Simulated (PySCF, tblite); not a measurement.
# C5H9Br: diradical character, part 2 of 2

tblite 0.8.0 and PySCF 2.14.0. Atoms count from 0. The steps go on from the part before.

### 7 Diradical character: PBE/def2-SVP, geometry of multiplicity 3

The job: settings as JSON, then the geometry in Å.

```
{"job": {"kind": "bs", "xc": "PBE", "basis": "def2-SVP", "rks": true, "grid": 1}, "charge": 0, "high_spin_multiplicity": 3}
C     -2.522235     0.141779     0.458819
C     -1.293297    -0.100854    -0.337040
C     -0.004357     0.002462     0.468918
C      1.252592    -0.224087    -0.379958
C      2.529326    -0.107069     0.365112
Br     3.124425     1.570962     0.918155
H     -2.478757     0.697320     1.399726
H     -3.508185    -0.081767     0.044100
H     -1.350910    -1.091745    -0.827540
H     -1.242752     0.619096    -1.183141
H     -0.025200    -0.726824     1.296395
H      0.059104     0.999469     0.937531
H      1.247928     0.491940    -1.221468
H      1.214472    -1.233774    -0.825854
H      2.989116    -0.941031     0.899822
```

Level: PBE/def2-SVP high-spin, broken-symmetry and restricted single points, gas phase.

Log:

```text
high-spin state, multiplicity 3
final grid: 55480 points
cycle   1  E = -2768.8573037560  dE = -3.469e-02  |g| = 1.628e-01  |ddm| = 6.572e-01
cycle   2  E = -2768.8369294918  dE =  2.037e-02  |g| = 2.438e-01  |ddm| = 4.001e-01
cycle   3  E = -2768.8658916435  dE = -2.896e-02  |g| = 4.666e-02  |ddm| = 3.160e-01
cycle   4  E = -2768.8671822291  dE = -1.291e-03  |g| = 1.116e-02  |ddm| = 6.593e-02
cycle   5  E = -2768.8672501870  dE = -6.796e-05  |g| = 2.520e-03  |ddm| = 1.540e-02
cycle   6  E = -2768.8672533854  dE = -3.198e-06  |g| = 1.331e-03  |ddm| = 4.574e-03
cycle   7  E = -2768.8672543572  dE = -9.719e-07  |g| = 3.214e-04  |ddm| = 1.741e-03
cycle   8  E = -2768.8672544193  dE = -6.207e-08  |g| = 1.190e-04  |ddm| = 5.832e-04
cycle   9  E = -2768.8672544277  dE = -8.416e-09  |g| = 3.670e-05  |ddm| = 1.902e-04
converged SCF energy = -2768.8672544277

broken-symmetry state, M_S = 0, start: spins of the second site flipped
final grid: 55480 points
cycle   1  E = -2768.8674574103  dE = -2.876e-03  |g| = 7.853e-03  |ddm| = 1.588e-01
cycle   2  E = -2768.8675303346  dE = -7.292e-05  |g| = 5.116e-03  |ddm| = 2.031e-02
cycle   3  E = -2768.8675270871  dE =  3.248e-06  |g| = 6.192e-03  |ddm| = 1.363e-02
cycle   4  E = -2768.8675494277  dE = -2.234e-05  |g| = 9.012e-04  |ddm| = 7.500e-03
cycle   5  E = -2768.8675498522  dE = -4.244e-07  |g| = 3.556e-04  |ddm| = 1.789e-03
cycle   6  E = -2768.8675499159  dE = -6.374e-08  |g| = 1.338e-04  |ddm| = 5.917e-04
cycle   7  E = -2768.8675499258  dE = -9.880e-09  |g| = 5.024e-05  |ddm| = 2.591e-04
converged SCF energy = -2768.8675499258

<S^2> high spin = 2.0066, broken symmetry = 0.9975
E(HS) - E(BS) = 64.85 cm-1
J_noodleman = -64.85 cm-1
J_unprojected = -32.43 cm-1
J_yamaguchi = -64.27 cm-1

restricted closed-shell singlet
final grid: 55480 points
cycle   1  E = -2768.0396363216  dE =  7.291e-01  |g| = 1.405e+00  |ddm| = 2.280e+00
cycle   2  E = -2749.2431981371  dE =  1.880e+01  |g| = 5.861e+00  |ddm| = 3.234e+01
cycle   3  E = -2767.6447990868  dE = -1.840e+01  |g| = 1.776e+00  |ddm| = 3.205e+01
cycle   4  E = -2768.4625191820  dE = -8.177e-01  |g| = 7.724e-01  |ddm| = 1.596e+00
cycle   5  E = -2768.5061500310  dE = -4.363e-02  |g| = 6.797e-01  |ddm| = 2.562e+00
cycle   6  E = -2768.4546680646  dE =  5.148e-02  |g| = 8.181e-01  |ddm| = 2.412e+00
cycle   7  E = -2768.7956608830  dE = -3.410e-01  |g| = 2.913e-01  |ddm| = 1.933e+00
cycle   8  E = -2768.7693621496  dE =  2.630e-02  |g| = 3.758e-01  |ddm| = 1.514e-01
cycle   9  E = -2768.5035124473  dE =  2.658e-01  |g| = 7.341e-01  |ddm| = 1.940e+00
cycle  10  E = -2768.6735834176  dE = -1.701e-01  |g| = 5.575e-01  |ddm| = 2.140e+00
cycle  11  E = -2768.6395241703  dE =  3.406e-02  |g| = 5.928e-01  |ddm| = 1.324e-01
cycle  12  E = -2768.6547540429  dE = -1.523e-02  |g| = 5.825e-01  |ddm| = 1.905e+00
cycle  13  E = -2768.8007817599  dE = -1.460e-01  |g| = 2.945e-01  |ddm| = 1.407e+00
cycle  14  E = -2768.7467369796  dE =  5.404e-02  |g| = 4.429e-01  |ddm| = 2.676e-01
cycle  15  E = -2768.7997901789  dE = -5.305e-02  |g| = 2.983e-01  |ddm| = 2.624e-01
cycle  16  E = -2768.8353732794  dE = -3.558e-02  |g| = 7.031e-02  |ddm| = 5.303e-01
cycle  17  E = -2768.8360591401  dE = -6.859e-04  |g| = 5.705e-02  |ddm| = 1.777e-01
cycle  18  E = -2768.8371192021  dE = -1.060e-03  |g| = 2.437e-02  |ddm| = 4.591e-02
cycle  19  E = -2768.8371658662  dE = -4.666e-05  |g| = 2.174e-02  |ddm| = 3.769e-03
cycle  20  E = -2768.8372676504  dE = -1.018e-04  |g| = 1.467e-02  |ddm| = 9.772e-03
cycle  21  E = -2768.8372378975  dE =  2.975e-05  |g| = 1.715e-02  |ddm| = 4.393e-02
cycle  22  E = -2768.8373476564  dE = -1.098e-04  |g| = 3.647e-03  |ddm| = 1.842e-02
cycle  23  E = -2768.8373524862  dE = -4.830e-06  |g| = 1.127e-03  |ddm| = 6.655e-03
cycle  24  E = -2768.8373529784  dE = -4.922e-07  |g| = 4.613e-05  |ddm| = 1.464e-03
cycle  25  E = -2768.8373529792  dE = -7.617e-10  |g| = 1.701e-05  |ddm| = 4.437e-05
converged SCF energy = -2768.8373529792
```

Wall time 94 s (1 thread of Intel Xeon at 2.50GHz, shared host).

Key values:

```
                                                                           quantity          value
                                                                      J (Yamaguchi)       -64 cm⁻¹
                                                      low less high spin, projected  -0.4 kcal/mol
closed shell less high spin (no spin gap: the broken-symmetry state lies far lower)  18.8 kcal/mol
```

### 8 Diradical character: r2SCAN/def2-SVP, geometry of multiplicity 3

Settings changed since step 7:

```diff
@@ -1,2 +1,2 @@
-{"job": {"kind": "bs", "xc": "PBE", "basis": "def2-SVP", "rks": true, "grid": 1}, "charge": 0, "high_spin_multiplicity": 3}
+{"job": {"kind": "bs", "xc": "r2SCAN", "basis": "def2-SVP", "rks": true, "grid": 2}, "charge": 0, "high_spin_multiplicity": 3}
 C     -2.522235     0.141779     0.458819
```

Method: r2SCAN/def2-SVP high-spin, broken-symmetry and restricted single points, gas phase.

Log:

```text
high-spin state, multiplicity 3
final grid: 117464 points
cycle   1  E = -2769.4014313838  dE = -2.699e-02  |g| = 1.052e-01  |ddm| = 4.478e-01
cycle   2  E = -2769.3969739252  dE =  4.457e-03  |g| = 1.319e-01  |ddm| = 2.200e-01
cycle   3  E = -2769.4051246829  dE = -8.151e-03  |g| = 2.556e-02  |ddm| = 1.641e-01
cycle   4  E = -2769.4055222615  dE = -3.976e-04  |g| = 6.214e-03  |ddm| = 3.804e-02
cycle   5  E = -2769.4055448616  dE = -2.260e-05  |g| = 2.244e-03  |ddm| = 8.941e-03
cycle   6  E = -2769.4055491352  dE = -4.274e-06  |g| = 9.450e-04  |ddm| = 4.846e-03
cycle   7  E = -2769.4055496611  dE = -5.258e-07  |g| = 2.664e-04  |ddm| = 1.361e-03
cycle   8  E = -2769.4055497064  dE = -4.534e-08  |g| = 8.943e-05  |ddm| = 4.426e-04
cycle   9  E = -2769.4055497114  dE = -4.974e-09  |g| = 3.061e-05  |ddm| = 1.500e-04
converged SCF energy = -2769.4055497114

broken-symmetry state, M_S = 0, start: spins of the second site flipped
final grid: 117464 points
cycle   1  E = -2769.4054651956  dE = -5.339e-03  |g| = 1.336e-02  |ddm| = 2.015e-01
cycle   2  E = -2769.4056779678  dE = -2.128e-04  |g| = 6.840e-03  |ddm| = 3.210e-02
cycle   3  E = -2769.4056763560  dE =  1.612e-06  |g| = 9.167e-03  |ddm| = 1.969e-02
cycle   4  E = -2769.4057265863  dE = -5.023e-05  |g| = 1.056e-03  |ddm| = 1.138e-02
cycle   5  E = -2769.4057272585  dE = -6.722e-07  |g| = 7.703e-04  |ddm| = 2.537e-03
cycle   6  E = -2769.4057275984  dE = -3.400e-07  |g| = 2.016e-04  |ddm| = 1.120e-03
cycle   7  E = -2769.4057276232  dE = -2.483e-08  |g| = 7.558e-05  |ddm| = 4.258e-04
cycle   8  E = -2769.4057276260  dE = -2.735e-09  |g| = 1.697e-05  |ddm| = 9.446e-05
converged SCF energy = -2769.4057276260

<S^2> high spin = 2.0128, broken symmetry = 1.0089
E(HS) - E(BS) = 39.05 cm-1
J_noodleman = -39.05 cm-1
J_unprojected = -19.52 cm-1
J_yamaguchi = -38.90 cm-1

restricted closed-shell singlet
final grid: 117464 points
cycle   1  E = -2769.0361958303  dE =  3.105e-01  |g| = 7.149e-01  |ddm| = 1.536e+00
cycle   2  E = -2764.4365282777  dE =  4.600e+00  |g| = 3.003e+00  |ddm| = 1.055e+01
cycle   3  E = -2768.7403238512  dE = -4.304e+00  |g| = 1.174e+00  |ddm| = 1.015e+01
cycle   4  E = -2768.9720716945  dE = -2.317e-01  |g| = 7.983e-01  |ddm| = 5.568e-01
cycle   5  E = -2769.2905644930  dE = -3.185e-01  |g| = 4.146e-01  |ddm| = 1.341e+00
cycle   6  E = -2769.3165929410  dE = -2.603e-02  |g| = 2.849e-01  |ddm| = 9.394e-01
cycle   7  E = -2769.1828330966  dE =  1.338e-01  |g| = 5.601e-01  |ddm| = 5.793e-01
cycle   8  E = -2769.3530784968  dE = -1.702e-01  |g| = 5.891e-02  |ddm| = 1.083e+00
cycle   9  E = -2769.3515266139  dE =  1.552e-03  |g| = 8.421e-02  |ddm| = 6.452e-02
cycle  10  E = -2769.3450374040  dE =  6.489e-03  |g| = 1.518e-01  |ddm| = 9.906e-02
cycle  11  E = -2769.3488165242  dE = -3.779e-03  |g| = 1.175e-01  |ddm| = 4.983e-02
cycle  12  E = -2769.3510498491  dE = -2.233e-03  |g| = 9.080e-02  |ddm| = 3.805e-02
cycle  13  E = -2769.3435677482  dE =  7.482e-03  |g| = 1.629e-01  |ddm| = 1.044e-01
cycle  14  E = -2769.3442159956  dE = -6.482e-04  |g| = 1.581e-01  |ddm| = 7.359e-03
cycle  15  E = -2769.3417415813  dE =  2.474e-03  |g| = 1.765e-01  |ddm| = 2.556e-02
cycle  16  E = -2769.3506095607  dE = -8.868e-03  |g| = 9.638e-02  |ddm| = 1.137e-01
cycle  17  E = -2769.3542981994  dE = -3.689e-03  |g| = 1.487e-02  |ddm| = 1.168e-01
cycle  18  E = -2769.3543507943  dE = -5.259e-05  |g| = 9.599e-03  |ddm| = 8.646e-03
cycle  19  E = -2769.3543812295  dE = -3.044e-05  |g| = 4.048e-03  |ddm| = 8.060e-03
cycle  20  E = -2769.3543854261  dE = -4.197e-06  |g| = 2.529e-03  |ddm| = 9.486e-03
cycle  21  E = -2769.3543870340  dE = -1.608e-06  |g| = 1.549e-03  |ddm| = 1.388e-03
cycle  22  E = -2769.3543879926  dE = -9.586e-07  |g| = 1.693e-04  |ddm| = 1.963e-03
cycle  23  E = -2769.3543880043  dE = -1.166e-08  |g| = 2.082e-05  |ddm| = 2.171e-04
cycle  24  E = -2769.3543880025  dE =  1.723e-09  |g| = 6.880e-05  |ddm| = 1.335e-04
converged SCF energy = -2769.3543880025
```

Wall time 2.6 min (1 thread of Intel Xeon at 2.50GHz, shared host).

In short:

| quantity | value |
| --- | --- |
| J (Yamaguchi) | -39 cm⁻¹ |
| low less high spin, projected | -0.2 kcal/mol |
| closed shell less high spin (no spin gap: the broken-symmetry state lies far lower) | 32.1 kcal/mol |

### 9 Diradical character: PBE/def2-SVP, X2C, geometry of multiplicity 3

Settings changed since step 8:

```diff
@@ -1,2 +1,2 @@
-{"job": {"kind": "bs", "xc": "r2SCAN", "basis": "def2-SVP", "rks": true, "grid": 2}, "charge": 0, "high_spin_multiplicity": 3}
+{"job": {"kind": "bs", "xc": "PBE", "basis": "def2-SVP", "rks": true, "grid": 1, "x2c": true}, "charge": 0, "high_spin_multiplicity": 3}
 C     -2.522235     0.141779     0.458819
```

With the program's defaults for keys left out, this is: PBE/def2-SVP high-spin, broken-symmetry and restricted single points, scalar X2C, gas phase.

Log:

```text
high-spin state, multiplicity 3
final grid: 55480 points
cycle   1  E = -2793.5548977251  dE = -8.173e-01  |g| = 3.139e-01  |ddm| = 2.832e+00
cycle   2  E = -2793.4882313199  dE =  6.667e-02  |g| = 4.741e-01  |ddm| = 1.017e+00
cycle   3  E = -2793.6159032111  dE = -1.277e-01  |g| = 5.379e-02  |ddm| = 6.295e-01
cycle   4  E = -2793.6171026945  dE = -1.199e-03  |g| = 3.130e-02  |ddm| = 1.216e-01
cycle   5  E = -2793.6175287398  dE = -4.260e-04  |g| = 1.153e-02  |ddm| = 4.507e-02
cycle   6  E = -2793.6175937935  dE = -6.505e-05  |g| = 5.123e-03  |ddm| = 1.828e-02
cycle   7  E = -2793.6176077923  dE = -1.400e-05  |g| = 1.380e-03  |ddm| = 6.691e-03
cycle   8  E = -2793.6176088359  dE = -1.044e-06  |g| = 4.955e-04  |ddm| = 2.035e-03
cycle   9  E = -2793.6176089587  dE = -1.228e-07  |g| = 1.150e-04  |ddm| = 6.722e-04
cycle  10  E = -2793.6176089648  dE = -6.012e-09  |g| = 5.778e-05  |ddm| = 2.208e-04
converged SCF energy = -2793.6176089648

broken-symmetry state, M_S = 0, start: spins of the second site flipped
final grid: 55480 points
cycle   1  E = -2793.6178141760  dE = -2.868e-03  |g| = 7.834e-03  |ddm| = 1.587e-01
cycle   2  E = -2793.6178874600  dE = -7.328e-05  |g| = 5.016e-03  |ddm| = 2.026e-02
cycle   3  E = -2793.6178834746  dE =  3.985e-06  |g| = 6.216e-03  |ddm| = 1.355e-02
cycle   4  E = -2793.6179059996  dE = -2.253e-05  |g| = 9.339e-04  |ddm| = 7.520e-03
cycle   5  E = -2793.6179064579  dE = -4.583e-07  |g| = 3.542e-04  |ddm| = 1.831e-03
cycle   6  E = -2793.6179065199  dE = -6.199e-08  |g| = 1.386e-04  |ddm| = 5.942e-04
cycle   7  E = -2793.6179065305  dE = -1.060e-08  |g| = 5.040e-05  |ddm| = 2.636e-04
cycle   8  E = -2793.6179065316  dE = -1.051e-09  |g| = 7.571e-06  |ddm| = 5.894e-05
converged SCF energy = -2793.6179065316

<S^2> high spin = 2.0066, broken symmetry = 0.9974
E(HS) - E(BS) = 65.31 cm-1
J_noodleman = -65.31 cm-1
J_unprojected = -32.65 cm-1
J_yamaguchi = -64.71 cm-1

restricted closed-shell singlet
final grid: 55480 points
cycle   1  E = -2792.6322790931  dE =  8.558e-01  |g| = 1.576e+00  |ddm| = 2.519e+00
cycle   2  E = -2772.7856254501  dE =  1.985e+01  |g| = 6.061e+00  |ddm| = 2.996e+01
cycle   3  E = -2792.3644857639  dE = -1.958e+01  |g| = 1.799e+00  |ddm| = 2.967e+01
cycle   4  E = -2793.2278503347  dE = -8.634e-01  |g| = 7.470e-01  |ddm| = 1.731e+00
cycle   5  E = -2793.2294104183  dE = -1.560e-03  |g| = 7.215e-01  |ddm| = 2.586e+00
cycle   6  E = -2793.2120863778  dE =  1.732e-02  |g| = 8.089e-01  |ddm| = 2.418e+00
cycle   7  E = -2793.4922844557  dE = -2.802e-01  |g| = 4.291e-01  |ddm| = 2.066e+00
cycle   8  E = -2793.5802345177  dE = -8.795e-02  |g| = 1.564e-01  |ddm| = 8.682e-01
cycle   9  E = -2793.4504845297  dE =  1.297e-01  |g| = 5.301e-01  |ddm| = 7.518e-01
cycle  10  E = -2793.3657080266  dE =  8.478e-02  |g| = 6.238e-01  |ddm| = 3.267e-01
cycle  11  E = -2793.3618483030  dE =  3.860e-03  |g| = 6.275e-01  |ddm| = 1.484e-02
cycle  12  E = -2793.3230672730  dE =  3.878e-02  |g| = 6.535e-01  |ddm| = 1.694e-01
cycle  13  E = -2793.5055650601  dE = -1.825e-01  |g| = 4.324e-01  |ddm| = 7.315e-01
cycle  14  E = -2793.5310883931  dE = -2.552e-02  |g| = 3.664e-01  |ddm| = 1.198e-01
cycle  15  E = -2793.5848080785  dE = -5.372e-02  |g| = 8.555e-02  |ddm| = 4.150e-01
cycle  16  E = -2793.5766319621  dE =  8.176e-03  |g| = 1.658e-01  |ddm| = 1.193e-01
cycle  17  E = -2793.5427521846  dE =  3.388e-02  |g| = 3.258e-01  |ddm| = 6.997e-01
cycle  18  E = -2793.5830129510  dE = -4.026e-02  |g| = 1.093e-01  |ddm| = 6.201e-01
cycle  19  E = -2793.5868470548  dE = -3.834e-03  |g| = 4.740e-02  |ddm| = 8.650e-02
cycle  20  E = -2793.5874017192  dE = -5.547e-04  |g| = 2.833e-02  |ddm| = 2.572e-02
cycle  21  E = -2793.5866547719  dE =  7.469e-04  |g| = 5.187e-02  |ddm| = 3.332e-02
cycle  22  E = -2793.5873163007  dE = -6.615e-04  |g| = 3.192e-02  |ddm| = 2.807e-02
cycle  23  E = -2793.5869261621  dE =  3.901e-04  |g| = 4.489e-02  |ddm| = 1.781e-02
cycle  24  E = -2793.5874931402  dE = -5.670e-04  |g| = 2.392e-02  |ddm| = 2.902e-02
cycle  25  E = -2793.5875278739  dE = -3.473e-05  |g| = 2.188e-02  |ddm| = 2.587e-03
cycle  26  E = -2793.5877153251  dE = -1.875e-04  |g| = 9.061e-04  |ddm| = 3.113e-02
cycle  27  E = -2793.5877155709  dE = -2.458e-07  |g| = 3.793e-04  |ddm| = 1.590e-03
cycle  28  E = -2793.5877156206  dE = -4.974e-08  |g| = 2.046e-05  |ddm| = 4.599e-04
cycle  29  E = -2793.5877156183  dE =  2.377e-09  |g| = 7.933e-05  |ddm| = 1.242e-04
converged SCF energy = -2793.5877156183
```

It took 93 s on 1 thread of Intel Xeon at 2.50GHz, shared host.

Key values:

| quantity | value |
| --- | --- |
| J (Yamaguchi) | -65 cm⁻¹ |
| low less high spin, projected | -0.4 kcal/mol |
| closed shell less high spin (no spin gap: the broken-symmetry state lies far lower) | 18.8 kcal/mol |

### 10 Diradical character: CASSCF and SC-NEVPT2/def2-SVP (2,2), geometry of multiplicity 3

Settings changed since step 9:

```diff
@@ -1,2 +1,2 @@
-{"job": {"kind": "bs", "xc": "PBE", "basis": "def2-SVP", "rks": true, "grid": 1, "x2c": true}, "charge": 0, "high_spin_multiplicity": 3}
+{"job": {"kind": "cas", "basis": "def2-SVP", "active": "natural", "max": 6, "thr": 0.006, "orbitals": "high", "fc": false}, "charge": 0, "high_spin_multiplicity": 3}
 C     -2.522235     0.141779     0.458819
```

Level: CASSCF and SC-NEVPT2/def2-SVP spin states, gas phase.

Log:

```text
start orbitals: natural orbitals of the high-spin HF determinant (converged)
active space: 2 electrons in 2 orbitals, 36 closed; orbitals optimised for multiplicities 3
macro   0  E = -2766.4425423104  dE =  0.000e+00  |g| = 1.855e-02
macro   1  E = -2766.4426230420  dE = -8.073e-05  |g| = 8.682e-03
macro   2  E = -2766.4426458200  dE = -2.278e-05  |g| = 4.101e-03
macro   3  E = -2766.4426483412  dE = -2.521e-06  |g| = 1.715e-03
macro   4  E = -2766.4426492104  dE = -8.691e-07  |g| = 7.695e-04
macro   5  E = -2766.4426493887  dE = -1.784e-07  |g| = 4.306e-04
macro   6  E = -2766.4426494250  dE = -3.624e-08  |g| = 1.522e-04
CASSCF converged, mean energy = -2766.4426494250
2S+1 = 3  root 0  E(CAS) = -2766.44264942  E(NEVPT2) = -2767.38904768  occupations 1.000 1.000
2S+1 = 1  root 0  E(CAS) = -2766.44269476  E(NEVPT2) = -2767.38919068  occupations 1.038 0.962
2S+1 = 1  root 1  E(CAS) = -2766.04097869  E(NEVPT2) = -2767.25883023  occupations 2.000 0.000
2S+1 = 1  root 2  E(CAS) = -2766.00292471  E(NEVPT2) = -2767.21089316  occupations 2.000 0.000
D(spin-spin) = -0.0206 cm-1, E/D = 0.023
D(spin-orbit) = 0.0001 cm-1, D(total) = -0.0206 cm-1, E/D = 0.022
```

Run time: 21 s. Hardware: 1 thread of Intel Xeon at 2.50GHz, shared host.

J and the spin gap of this run are not to be taken as properties: the orbitals were optimised for multiplicity 3 alone, so the other state lies too high.

### 11 Diradical character: wB79X/def2-SVP, geometry of multiplicity 3

Settings changed since step 10:

```diff
@@ -1,2 +1,2 @@
-{"job": {"kind": "cas", "basis": "def2-SVP", "active": "natural", "max": 6, "thr": 0.006, "orbitals": "high", "fc": false}, "charge": 0, "high_spin_multiplicity": 3}
+{"job": {"kind": "bs", "xc": "wB79X", "basis": "def2-SVP", "rks": true, "grid": 2}, "charge": 0, "high_spin_multiplicity": 3}
 C     -2.522235     0.141779     0.458819
```

Level: wB79X/def2-SVP high-spin, broken-symmetry and restricted single points, gas phase.

Log:

```text
KeyError: "LibXCFunctional: name 'WB79X' not found."
```

Run time: 0.1 s. Hardware: 1 thread of Intel Xeon at 2.50GHz, shared host.

Diagnosis: No functional is called wB79X: the name is misspelt. Cure: type the name correctly.

### 12 Spin gaps side by side

J for H = −2J S1·S2; the gap is low spin less high spin (projected; unprojected where the broken-symmetry state collapsed; or NEVPT2):

```csv
step,level,geometry,J (cm⁻¹),gap (kcal/mol),time
4,"CASSCF and SC-NEVPT2/def2-SVP (2,2)",geometry of multiplicity 3,-17,-0.1,23 s
6,HF/def2-SVP,geometry of multiplicity 3,-11,-0.1,14 s
7,PBE/def2-SVP,geometry of multiplicity 3,-64,-0.4,94 s
8,r2SCAN/def2-SVP,geometry of multiplicity 3,-39,-0.2,2.6 min
9,"PBE/def2-SVP, X2C",geometry of multiplicity 3,-65,-0.4,93 s
```

CASSCF times leave out a start SCF that an earlier step had already made.

### 13 What came out

This closing draws on all 2 parts.

| quantity | value |
| --- | --- |
| J (CASSCF) (step 4, CASSCF and SC-NEVPT2/def2-SVP (2,2), geometry of multiplicity 3) | -9 cm⁻¹ |
| J (NEVPT2) (step 4, CASSCF and SC-NEVPT2/def2-SVP (2,2), geometry of multiplicity 3) | -17 cm⁻¹ |
| low less high spin (NEVPT2) (step 4, CASSCF and SC-NEVPT2/def2-SVP (2,2), geometry of multiplicity 3) | -0.1 kcal/mol |
| diradical index y0 (step 4, CASSCF and SC-NEVPT2/def2-SVP (2,2), geometry of multiplicity 3) | 0.96 |
| J (geometry of multiplicity 3) | -65 (PBE/def2-SVP, X2C) to -11 cm⁻¹ (HF/def2-SVP) |
| runs | 1 failed, 0 ended on unsound input |

What this shows: Step 5 is set aside for J and the spin gap: the orbitals were optimised for multiplicity 3 alone, so the other state lies too high. The levels (geometry of multiplicity 3) with a meaningful J put the low-spin state lower (antiferromagnetic coupling), from -65 to -11 cm⁻¹. The functionals give up to 4 times the NEVPT2 value: they tend to spread the spin over bridges and ligands, while a small active space tends to give too little.
